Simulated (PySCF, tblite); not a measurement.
# C5H10O: Lewis adducts, NMR shifts, part 2 of 3

tblite 0.8.0 and PySCF 2.14.0. Atoms count from 0. The steps go on from the part before.

### 11 Single point (C5H10O): wB97X-D3(BJ)/ma-def2-TZVP in dichloromethane

Geometry: PBE0-D3(BJ)/ma-def2-SVP.

Job settings and geometry (Å):

```
{"job": {"kind": "sp", "xc": "wB97X", "basis": "ma-def2-TZVP", "d3": "d3bj", "grid": 2, "solvent": "dichloromethane"}, "charge": 0, "multiplicity": 1}
C      2.029986    -0.344932    -0.042772
C      0.601980    -0.609276    -0.496027
C     -0.458799     0.080991     0.353611
C     -1.876467    -0.423213     0.064729
C     -0.460632     1.583088     0.201742
O      0.161603     2.204924    -0.619135
H      2.187059    -0.676020     0.996795
H      2.277026     0.724924    -0.101212
H      2.751416    -0.886151    -0.673117
H      0.476811    -0.286658    -1.543287
H      0.402401    -1.694020    -0.480066
H     -0.254215    -0.105266     1.426998
H     -2.129813    -0.288817    -0.998630
H     -2.633391     0.107895     0.663108
H     -1.957318    -1.494797     0.299000
H     -1.138537     2.119399     0.918176
```

Standard output:

```text
final grid: 120968 points
cycle   1  E = -272.0075340958  dE = -7.727e-04  |g| = 3.248e-02  |ddm| = 2.913e-01
cycle   2  E = -272.0075058491  dE =  2.825e-05  |g| = 3.952e-02  |ddm| = 9.057e-02
cycle   3  E = -272.0077662200  dE = -2.604e-04  |g| = 3.193e-03  |ddm| = 2.333e-02
cycle   4  E = -272.0077730079  dE = -6.788e-06  |g| = 9.448e-04  |ddm| = 2.425e-02
cycle   5  E = -272.0077735006  dE = -4.927e-07  |g| = 3.110e-04  |ddm| = 4.297e-03
cycle   6  E = -272.0077735402  dE = -3.961e-08  |g| = 8.794e-05  |ddm| = 8.985e-04
cycle   7  E = -272.0077735452  dE = -4.995e-09  |g| = 1.925e-05  |ddm| = 7.551e-04
converged SCF energy = -272.0077735452
```

It took 18 s on 1 thread of Arm Neoverse V1, shared host; peak memory 1.4 GiB.

### 12 Geometry optimisation with GFN2-xTB

This step treats C6H13O−, `CC[C@H](C)[C@H](C)[O-]`.

Job settings and geometry (Å):

```
{"job": {"kind": "relax", "xc": "GFN2-xTB", "basis": "xTB"}, "charge": -1, "multiplicity": 1}
C      2.046200    -0.351000    -0.048100
C      0.591300    -0.600600    -0.519000
C     -0.441400     0.073400     0.356800
C     -1.879000    -0.408600     0.044100
C     -0.463900     1.579200     0.213100
O      0.150600     2.203200    -0.627900
H      2.187500    -0.670200     0.985800
H      2.288500     0.733900    -0.096200
H      2.760400    -0.893000    -0.674300
H      0.467500    -0.289300    -1.538000
H      0.395500    -1.698000    -0.486900
H     -0.262700    -0.112000     1.426900
H     -2.141000    -0.286500    -0.982000
H     -2.626000     0.106000     0.654200
H     -1.964800    -1.477900     0.299500
H     -1.144900     2.121300     0.939200
C     -1.658700     2.019000    -0.648000
H     -1.340500     2.210900    -1.698200
H     -2.428900     1.213300    -0.663600
H     -2.112000     2.936200    -0.221400
```

Standard output:

```text
step      E/eV     max force
  0    -639.25064   16.575
  1    -641.92133    5.842
  2    -643.00208    3.275
  3    -643.83222    2.540
  4    -644.11128    1.781
  5    -644.35216    2.357
  6    -644.50174    1.405
  7    -644.57188    0.540
  8    -644.59258    0.382
  9    -644.61877    0.517
 10    -644.63743    0.412
 11    -644.66056    0.527
 12    -644.68108    0.507
 13    -644.70407    0.445
 14    -644.72306    0.376
 15    -644.73669    0.319
 16    -644.74678    0.254
 17    -644.75500    0.282
 18    -644.76122    0.238
 19    -644.76579    0.193
 20    -644.76990    0.198
 21    -644.77427    0.246
 22    -644.77842    0.248
 23    -644.78229    0.197
 24    -644.78680    0.251
 25    -644.79333    0.325
 26    -644.80283    0.337
 27    -644.81504    0.371
 28    -644.82896    0.326
 29    -644.84456    0.342
 30    -644.86247    0.455
 31    -644.88071    0.383
 32    -644.89379    0.241
 33    -644.89369    0.561
 34    -644.90993    0.330
 35    -644.91581    0.291
 36    -644.92647    0.221
 37    -644.93246    0.198
 38    -644.93880    0.158
 39    -644.94333    0.153
 40    -644.94808    0.160
 41    -644.95276    0.179
 42    -644.95601    0.194
 43    -644.95971    0.127
 44    -644.96271    0.118
 45    -644.96661    0.131
 46    -644.96973    0.160
 47    -644.97308    0.128
 48    -644.97526    0.100
 49    -644.97681    0.074
 50    -644.97784    0.088
 51    -644.97883    0.075
 52    -644.97960    0.054
 53    -644.98018    0.050
 54    -644.98070    0.047
 55    -644.98123    0.042
 56    -644.98172    0.049
 57    -644.98218    0.042
 58    -644.98275    0.061
 59    -644.98363    0.093
 60    -644.98493    0.101
 61    -644.98651    0.110
 62    -644.98807    0.084
 63    -644.98953    0.090
 64    -644.99091    0.082
 65    -644.99216    0.067
 66    -644.99301    0.069
 67    -644.99368    0.070
 68    -644.99458    0.087
 69    -644.99601    0.108
 70    -644.99790    0.129
 71    -644.99966    0.095
 72    -645.00090    0.114
 73    -645.00198    0.078
 74    -645.00333    0.114
 75    -645.00483    0.151
 76    -645.00652    0.113
 77    -645.00798    0.088
 78    -645.00979    0.092
 79    -645.01073    0.098
 80    -645.01193    0.096
 81    -645.01268    0.071
 82    -645.01341    0.063
 83    -645.01419    0.083
 84    -645.01492    0.073
 85    -645.01577    0.065
 86    -645.01656    0.064
 87    -645.01709    0.047
 88    -645.01734    0.036
 89    -645.01750    0.023
 90    -645.01763    0.028
 91    -645.01786    0.043
 92    -645.01818    0.050
 93    -645.01845    0.038
 94    -645.01869    0.033
 95    -645.01892    0.032
 96    -645.01918    0.043
 97    -645.01954    0.038
 98    -645.01990    0.037
 99    -645.02023    0.038
100    -645.02049    0.046
101    -645.02070    0.060
102    -645.02086    0.038
103    -645.02099    0.016
104    -645.02103    0.016
105    -645.02110    0.015
106    -645.02116    0.017
107    -645.02123    0.019
108    -645.02130    0.018
109    -645.02137    0.019
110    -645.02146    0.022
111    -645.02155    0.021
112    -645.02164    0.025
113    -645.02172    0.023
114    -645.02178    0.018
115    -645.02185    0.018
116    -645.02194    0.021
117    -645.02202    0.020
118    -645.02208    0.015
119    -645.02212    0.013
120    -645.02216    0.019
121    -645.02219    0.021
122    -645.02223    0.015
123    -645.02225    0.011
124    -645.02227    0.011
125    -645.02228    0.010
126    -645.02229    0.007
```

Step by step: (not every step is listed)

| step | energy from step 0 (eV) | largest force (eV/Å) |
| --- | --- | --- |
| 0 | 0.0000 | 16.5753 |
| 1 | -2.6707 | 5.8416 |
| 2 | -3.7514 | 3.2745 |
| 3 | -4.5816 | 2.5398 |
| 4 | -4.8606 | 1.7813 |
| 5 | -5.1015 | 2.3570 |
| 6 | -5.2511 | 1.4049 |
| 7 | -5.3212 | 0.5397 |
| 8 | -5.3419 | 0.3823 |
| 19 | -5.5152 | 0.1931 |
| 30 | -5.6118 | 0.4554 |
| 41 | -5.7021 | 0.1786 |
| 52 | -5.7290 | 0.0541 |
| 63 | -5.7389 | 0.0904 |
| 74 | -5.7527 | 0.1140 |
| 85 | -5.7651 | 0.0651 |
| 96 | -5.7685 | 0.0434 |
| 107 | -5.7706 | 0.0190 |
| 118 | -5.7714 | 0.0149 |
| 121 | -5.7716 | 0.0209 |
| 122 | -5.7716 | 0.0151 |
| 123 | -5.7716 | 0.0110 |
| 124 | -5.7716 | 0.0108 |
| 125 | -5.7716 | 0.0100 |
| 126 | -5.7717 | 0.0073 |

Distances of close pairs at the start and the end, largest changes first:

| bond | before (Å) | after (Å) | change (Å) |
| --- | --- | --- | --- |
| C4–O5 | 1.214 | 1.310 | +0.095 |
| C2–C4 | 1.513 | 1.599 | +0.086 |
| C4–C16 | 1.537 | 1.572 | +0.035 |
| C16–H17 | 1.114 | 1.088 | -0.026 |
| C0–C1 | 1.549 | 1.524 | -0.025 |
| C3–H12 | 1.066 | 1.090 | +0.024 |
| C16–H18 | 1.115 | 1.091 | -0.023 |
| C4–H15 | 1.134 | 1.155 | +0.022 |

The end geometry stands in the next job.

### 13 Infrared spectrum with GFN2-xTB

Job settings and geometry (Å):

```
{"job": {"kind": "ir", "xc": "GFN2-xTB", "basis": "xTB"}, "charge": -1, "multiplicity": 1}
C      1.793420    -0.077155    -0.358218
C      0.371886    -0.582923    -0.575033
C     -0.577350     0.012673     0.465995
C     -1.942897    -0.665519     0.379070
C     -0.660664     1.608009     0.400204
O      0.448921     2.214216     0.741504
H      2.273733    -0.616623     0.458212
H      1.701475     0.977999    -0.067721
H      2.406017    -0.184813    -1.254902
H      0.029245    -0.301244    -1.574318
H      0.338160    -1.684371    -0.524707
H     -0.155495    -0.194008     1.458135
H     -2.344692    -0.603875    -0.631985
H     -2.650438    -0.189352     1.057751
H     -1.871997    -1.724781     0.644666
H     -1.535315     1.840762     1.118342
C     -1.208872     2.048959    -1.005843
H     -0.458472     1.866954    -1.772720
H     -2.138271     1.542591    -1.272084
H     -1.394604     3.121895    -0.970481
```

Standard output:

```text
mode    cm-1     km/mol
  1      58.9      4.38
  2     141.9      2.66
  3     190.4      0.16
  4     233.1     25.06
  5     253.1     19.73
  6     285.2      4.45
  7     291.8      0.43
  8     326.0      1.33
  9     376.1      4.67
 10     428.9      6.93
 11     499.6      1.95
 12     568.5      2.05
 13     718.0     43.00
 14     841.7     44.00
 15     867.0     15.74
 16     897.1     13.85
 17     982.3     30.81
 18     998.6     12.99
 19    1007.8     33.58
 20    1036.4      8.47
 21    1079.9      2.97
 22    1113.9     11.80
 23    1132.4     22.08
 24    1174.7     26.69
 25    1215.8    341.15
 26    1244.2     16.08
 27    1286.7      4.13
 28    1303.0     19.96
 29    1326.4     67.05
 30    1347.8      4.09
 31    1356.5     30.62
 32    1385.6     29.82
 33    1396.8      4.05
 34    1401.7     56.38
 35    1479.9     13.36
 36    1497.1      7.99
 37    1501.8     11.19
 38    1510.2      1.86
 39    1515.2      0.11
 40    1522.8      1.55
 41    1534.7      1.53
 42    2167.8    583.85
 43    2805.2    259.13
 44    2856.6     96.73
 45    2903.6     59.54
 46    2928.2    166.52
 47    2949.5      7.38
 48    2950.7    134.75
 49    2970.7    136.38
 50    2991.1     68.31
 51    2995.2    129.90
 52    2997.7     93.94
 53    3001.0     88.95
 54    3012.1     77.66
ZPE 459.718  H(298)-E 485.335  G(298)-E 374.799 kJ/mol  S 370.74 J/(mol K)
```

Which atoms move in the most intense modes:

| cm⁻¹ | km/mol | atoms |
| --- | --- | --- |
| 1216 | 341.1 | C4 51 %, O5 33 % |
| 2168 | 583.9 | H15 95 % |
| 2805 | 259.1 | H10 85 % |
| 2857 | 96.7 | H7 85 % |
| 2928 | 166.5 | H14 87 % |
| 2951 | 134.8 | H18 65 %, H9 23 % |
| 2971 | 136.4 | H8 79 %, H9 10 % |
| 2995 | 129.9 | H6 68 %, H19 14 % |

### 14 Geometry optimisation at PBE0-D3(BJ)/ma-def2-SVP

This step treats C₆H₁₃O−, `CC[C@H](C)[C@H](C)[O-]`.

Settings changed since step 13:

```diff
@@ -1,2 +1,2 @@
-{"job": {"kind": "ir", "xc": "GFN2-xTB", "basis": "xTB"}, "charge": -1, "multiplicity": 1}
+{"job": {"xc": "PBE0", "basis": "ma-def2-SVP", "d3": "d3bj", "grid": 1, "kind": "geom"}, "charge": -1, "multiplicity": 1}
 C      1.793420    -0.077155    -0.358218
```

Standard output:

```text
step   0  E = -311.11006300  max force = 0.016863
step   1  E = -311.11339747  max force = 0.002343
step   2  E = -311.11362915  max force = 0.000934
step   3  E = -311.11369191  max force = 0.000730
step   4  E = -311.11370476  max force = 0.000242
optimisation converged
```

It took 82 s on 1 thread of Arm Neoverse V1, shared host; peak memory 0.83 GiB.

Along the way:

| step | energy from step 0 (eV) | largest force component (eV/Å) |
| --- | --- | --- |
| 0 | 0.0000 | 0.8671 |
| 1 | -0.0907 | 0.1205 |
| 2 | -0.0970 | 0.0480 |
| 3 | -0.0987 | 0.0375 |
| 4 | -0.0991 | 0.0124 |

Distances of close pairs at the start and the end, largest changes first:

| bond | before (Å) | after (Å) | change (Å) |
| --- | --- | --- | --- |
| C2–C4 | 1.599 | 1.577 | -0.022 |
| C4–O5 | 1.310 | 1.328 | +0.018 |
| C4–C16 | 1.572 | 1.555 | -0.018 |
| C16–H18 | 1.091 | 1.108 | +0.016 |
| C16–H17 | 1.088 | 1.104 | +0.016 |
| C3–H12 | 1.090 | 1.104 | +0.014 |
| C0–H6 | 1.090 | 1.104 | +0.014 |
| C0–H8 | 1.091 | 1.105 | +0.014 |

The final coordinates are the input of the step that follows.

| at the end point | value |
| --- | --- |
| point group (found at 0.08 Å tolerance) | C1 |
| rotational constants (GHz, main isotopes) | 2.760, 2.336, 1.600 |

### 15 Single point (C₆H₁₃O−): wB97X-D3(BJ)/ma-def2-TZVP

Geometry: PBE0-D3(BJ)/ma-def2-SVP.

Job settings and geometry (Å):

```
{"job": {"kind": "sp", "xc": "wB97X", "basis": "ma-def2-TZVP", "d3": "d3bj", "grid": 2}, "charge": -1, "multiplicity": 1}
C      1.918427    -0.061873    -0.371652
C      0.471729    -0.444190    -0.654231
C     -0.521867     0.024677     0.413323
C     -1.821414    -0.768955     0.322015
C     -0.745544     1.585619     0.427910
O      0.364330     2.282277     0.642247
H      2.290148    -0.579693     0.530123
H      1.951939     1.021890    -0.168112
H      2.583517    -0.329140    -1.212983
H      0.166516    -0.023756    -1.630878
H      0.389222    -1.544507    -0.771652
H     -0.064151    -0.180169     1.401005
H     -2.245223    -0.735195    -0.697036
H     -2.583219    -0.357935     1.007076
H     -1.674077    -1.834312     0.578227
H     -1.533827     1.702823     1.254198
C     -1.496189     2.050518    -0.851657
H     -0.847600     1.934592    -1.738114
H     -2.456809     1.531141    -1.038114
H     -1.699891     3.127682    -0.741960
```

Standard output:

```text
coarse grid: 15664 points
cycle   1  E = -311.7616244895  dE =  8.017e-01  |g| = 9.842e-01  |ddm| = 3.111e+00
cycle   2  E = -307.4325845674  dE =  4.329e+00  |g| = 2.944e+00  |ddm| = 6.583e+03
cycle   3  E = -311.8934541183  dE = -4.461e+00  |g| = 5.430e-01  |ddm| = 6.582e+03
cycle   4  E = -311.9523865263  dE = -5.893e-02  |g| = 3.172e-01  |ddm| = 1.096e+00
cycle   5  E = -311.9749955310  dE = -2.261e-02  |g| = 5.476e-02  |ddm| = 1.169e+00
cycle   6  E = -311.9760173467  dE = -1.022e-03  |g| = 1.660e-02  |ddm| = 8.501e-01
cycle   7  E = -311.9760872138  dE = -6.987e-05  |g| = 8.673e-03  |ddm| = 3.259e-01
cycle   8  E = -311.9761029957  dE = -1.578e-05  |g| = 2.651e-03  |ddm| = 1.435e-01
cycle   9  E = -311.9761050872  dE = -2.092e-06  |g| = 1.128e-03  |ddm| = 1.001e-01
final grid: 148296 points
cycle  10  E = -311.9603035062  dE = -7.216e-05  |g| = 6.353e-03  |ddm| = 1.413e-01
cycle  11  E = -311.9603011853  dE =  2.321e-06  |g| = 7.565e-03  |ddm| = 6.165e-02
cycle  12  E = -311.9603108363  dE = -9.651e-06  |g| = 6.405e-04  |ddm| = 3.083e-02
cycle  13  E = -311.9603109151  dE = -7.875e-08  |g| = 2.773e-04  |ddm| = 7.994e-03
cycle  14  E = -311.9603109367  dE = -2.168e-08  |g| = 4.281e-05  |ddm| = 2.190e-03
cycle  15  E = -311.9603109378  dE = -1.052e-09  |g| = 1.932e-05  |ddm| = 1.415e-03
converged SCF energy = -311.9603109378
```

Run time: 38 s. Hardware: 1 thread of Arm Neoverse V1, shared host; peak memory 1.5 GiB.

### 16 Single point (C₆H₁₃O−): wB97X-D3(BJ)/ma-def2-TZVP in dichloromethane

Geometry: PBE0-D3(BJ)/ma-def2-SVP.

Settings changed since step 15:

```diff
@@ -1,2 +1,2 @@
-{"job": {"kind": "sp", "xc": "wB97X", "basis": "ma-def2-TZVP", "d3": "d3bj", "grid": 2}, "charge": -1, "multiplicity": 1}
+{"job": {"kind": "sp", "xc": "wB97X", "basis": "ma-def2-TZVP", "d3": "d3bj", "grid": 2, "solvent": "dichloromethane"}, "charge": -1, "multiplicity": 1}
 C      1.918427    -0.061873    -0.371652
```

Standard output:

```text
final grid: 148296 points
cycle   1  E = -312.0466382838  dE = -4.396e-03  |g| = 4.838e-02  |ddm| = 2.632e+00
cycle   2  E = -312.0469212611  dE = -2.830e-04  |g| = 5.361e-02  |ddm| = 5.646e-01
cycle   3  E = -312.0474258025  dE = -5.045e-04  |g| = 6.815e-03  |ddm| = 1.455e-01
cycle   4  E = -312.0474587994  dE = -3.300e-05  |g| = 4.012e-03  |ddm| = 1.605e-01
cycle   5  E = -312.0474658077  dE = -7.008e-06  |g| = 8.591e-04  |ddm| = 5.636e-02
cycle   6  E = -312.0474664808  dE = -6.731e-07  |g| = 2.826e-04  |ddm| = 1.456e-02
cycle   7  E = -312.0474665931  dE = -1.124e-07  |g| = 1.137e-04  |ddm| = 5.937e-03
cycle   8  E = -312.0474666062  dE = -1.310e-08  |g| = 3.798e-05  |ddm| = 1.574e-03
cycle   9  E = -312.0474666081  dE = -1.876e-09  |g| = 9.362e-06  |ddm| = 6.149e-04
converged SCF energy = -312.0474666081
```

It took 37 s on 1 thread of Arm Neoverse V1, shared host; peak memory 1.7 GiB.

### 17 Lewis adducts: wB97X-D3(BJ)/ma-def2-TZVP

This step combines the energies above: geometries from PBE0-D3(BJ)/ma-def2-SVP, zero-point and thermal terms from GFN2-xTB.

Job settings and geometry (Å):

```
{"job": {"kind": "la", "atoms": [4], "partners": ["H-", "CH3-"], "geom": {"xc": "PBE0", "basis": "ma-def2-SVP", "d3": "d3bj", "grid": 1}, "level": {"xc": "wB97X", "basis": "ma-def2-TZVP", "d3": "d3bj", "solvents": ["dichloromethane"]}}, "charge": 0, "multiplicity": 1}
C      2.029986    -0.344932    -0.042772
C      0.601980    -0.609276    -0.496027
C     -0.458799     0.080991     0.353611
C     -1.876467    -0.423213     0.064729
C     -0.460632     1.583088     0.201742
O      0.161603     2.204924    -0.619135
H      2.187059    -0.676020     0.996795
H      2.277026     0.724924    -0.101212
H      2.751416    -0.886151    -0.673117
H      0.476811    -0.286658    -1.543287
H      0.402401    -1.694020    -0.480066
H     -0.254215    -0.105266     1.426998
H     -2.129813    -0.288817    -0.998630
H     -2.633391     0.107895     0.663108
H     -1.957318    -1.494797     0.299000
H     -1.138537     2.119399     0.918176
```

Output (the driver's rows laid out field by field):

```text
Lewis adducts, wB97X-D3(BJ)/ma-def2-TZVP // PBE0-D3(BJ)/ma-def2-SVP

row 1
  formula                 C5H11O
  charge                  -1
  multiplicity            1
  smiles                  CC[C@H](C)C[O-]
  kept                    yes
  pieces                  1
  point_group             C1
  partner                 H-
  start_atom              4
  bound_to                4 C 1.15
  nearest                 4 C 1.15
  parent_bonds_kept       yes
  electronic              165.01
  enthalpy                151.87
  free_energy             117.29
  solution                dichloromethane 77.95
  partner_charge          -0.015

row 2
  formula                 C6H13O
  charge                  -1
  multiplicity            1
  smiles                  CC[C@H](C)[C@H](C)[O-]
  kept                    yes
  pieces                  1
  point_group             C1
  partner                 CH3-
  start_atom              4
  bound_to                4 C 1.555
  nearest                 4 C 1.555
  parent_bonds_kept       yes
  electronic              219.26
  enthalpy                201.41
  free_energy             149.65
  solution                dichloromethane 146.83
  partner_charge          -0.133
```

Wall time 6.7 min (1 thread of Arm Neoverse V1, shared host); peak memory 0.44 GiB.

Some single points behind these values are not shown above.

Energy given off on binding (kJ/mol, gas phase, 298 K for the thermal columns):

| partner | nearest atom | electronic | enthalpy | free energy |
| --- | --- | --- | --- | --- |
| H- | C4, 1.15 Å | 165.0 | 151.9 | 117.3 |
| CH3- | C4, 1.55 Å | 219.3 | 201.4 | 149.7 |

Enthalpies in a continuum (kJ/mol, same sign): dichloromethane: H- 78.0, CH3- 146.8.

### 18 NMR shifts: GIAO PBE0/pcSseg-1

Settings changed since step 17:

```diff
@@ -1,2 +1,2 @@
-{"job": {"kind": "la", "atoms": [4], "partners": ["H-", "CH3-"], "geom": {"xc": "PBE0", "basis": "ma-def2-SVP", "d3": "d3bj", "grid": 1}, "level": {"xc": "wB97X", "basis": "ma-def2-TZVP", "d3": "d3bj", "solvents": ["dichloromethane"]}}, "charge": 0, "multiplicity": 1}
+{"job": {"kind": "nmr", "xc": "PBE0", "basis": "pcSseg-1", "pop": false}, "charge": 0, "multiplicity": 1}
 C      2.029986    -0.344932    -0.042772
```

With the program's defaults for keys left out, this is: GIAO PBE0/pcSseg-1 NMR shielding, non-relativistic, gas phase.

Standard output:

```text
coarse grid: 12720 points
cycle   1  E = -271.2404723339  dE =  5.473e-01  |g| = 7.796e-01  |ddm| = 3.317e+00
cycle   2  E = -270.8693011263  dE =  3.712e-01  |g| = 1.586e+00  |ddm| = 2.200e+00
cycle   3  E = -271.3622243428  dE = -4.929e-01  |g| = 1.590e-01  |ddm| = 1.713e+00
cycle   4  E = -271.3677541270  dE = -5.530e-03  |g| = 6.036e-02  |ddm| = 1.745e-01
cycle   5  E = -271.3685894864  dE = -8.354e-04  |g| = 9.754e-03  |ddm| = 5.670e-02
cycle   6  E = -271.3686078529  dE = -1.837e-05  |g| = 3.698e-03  |ddm| = 9.175e-03
cycle   7  E = -271.3686107689  dE = -2.916e-06  |g| = 8.233e-04  |ddm| = 3.755e-03
final grid: 120968 points
cycle   8  E = -271.4161692192  dE = -1.880e-05  |g| = 1.252e-02  |ddm| = 2.829e-02
cycle   9  E = -271.4160962514  dE =  7.297e-05  |g| = 2.324e-02  |ddm| = 2.622e-02
cycle  10  E = -271.4162004458  dE = -1.042e-04  |g| = 2.623e-03  |ddm| = 1.807e-02
cycle  11  E = -271.4162019468  dE = -1.501e-06  |g| = 1.446e-04  |ddm| = 1.993e-03
cycle  12  E = -271.4162019508  dE = -4.007e-09  |g| = 7.630e-05  |ddm| = 2.547e-04
cycle  13  E = -271.4162019522  dE = -1.330e-09  |g| = 1.596e-05  |ddm| = 7.202e-05
cycle  14  E = -271.4162019522  dE = -5.889e-11  |g| = 3.140e-06  |ddm| = 1.459e-05
converged SCF energy = -271.4162019522

GIAO shielding tensors (ppm)
atom      isotropic    diamagn.    paramagn.     s11        s22        s33       span
  0 C      170.315     246.387     -76.072    155.948    168.762    186.236     30.288
  1 C      159.040     247.569     -88.529    144.879    157.234    175.009     30.130
  2 C      132.950     252.557    -119.608    105.218    136.409    157.223     52.005
  3 C      167.994     246.676     -78.682    158.193    161.396    184.394     26.201
  4 C      -23.285     248.766    -272.051   -123.400    -30.868     84.412    207.812
  5 O     -351.865     401.310    -753.176   -975.194   -452.260    371.859   1347.053
  6 H       30.769      29.769       1.000     26.453     28.902     36.951     10.498
  7 H       29.906      29.839       0.066     24.999     29.452     35.267     10.267
  8 H       30.242      28.196       2.045     25.841     27.342     37.542     11.701
  9 H       29.583      31.861      -2.278     26.097     28.543     34.109      8.012
 10 H       30.321      31.965      -1.644     24.745     30.749     35.469     10.724
 11 H       29.496      33.362      -3.867     24.830     30.524     33.133      8.303
 12 H       30.637      29.835       0.802     26.223     29.143     36.544     10.321
 13 H       29.796      29.246       0.550     25.719     27.152     36.518     10.799
 14 H       30.132      29.687       0.445     26.194     28.187     36.015      9.820
 15 H       21.517      28.461      -6.944     19.463     19.970     25.118      5.655
```

Run time: 14 s. Hardware: 1 thread of Arm Neoverse V1, shared host; peak memory 0.88 GiB.

No reference compound was run at this level, so shieldings alone are listed. Atoms listed in one row are averaged.

| atoms | environment | σ (ppm) |
| --- | --- | --- |
| C4 | aldehyde carbonyl carbon | -23.3 |
| C2 | sp3 CH α to a carbonyl | 132.9 |
| C1 | sp3 CH2 | 159.0 |
| C3 | methyl carbon | 168.0 |
| C0 | methyl carbon | 170.3 |
| H15 | hydrogen on an aldehyde carbonyl carbon | 21.52 |
| H11 | hydrogen on an sp3 CH α to a carbonyl | 29.50 |
| H9 | hydrogen on an sp3 CH2 | 29.58 |
| H12, H13, H14 | hydrogen on a methyl carbon | 30.19 |
| H6, H7, H8 | hydrogen on a methyl carbon | 30.31 |
| H10 | hydrogen on an sp3 CH2 | 30.32 |
| O5 | aldehyde oxygen | -351.9 |

(Continued in part 3 of 3.)
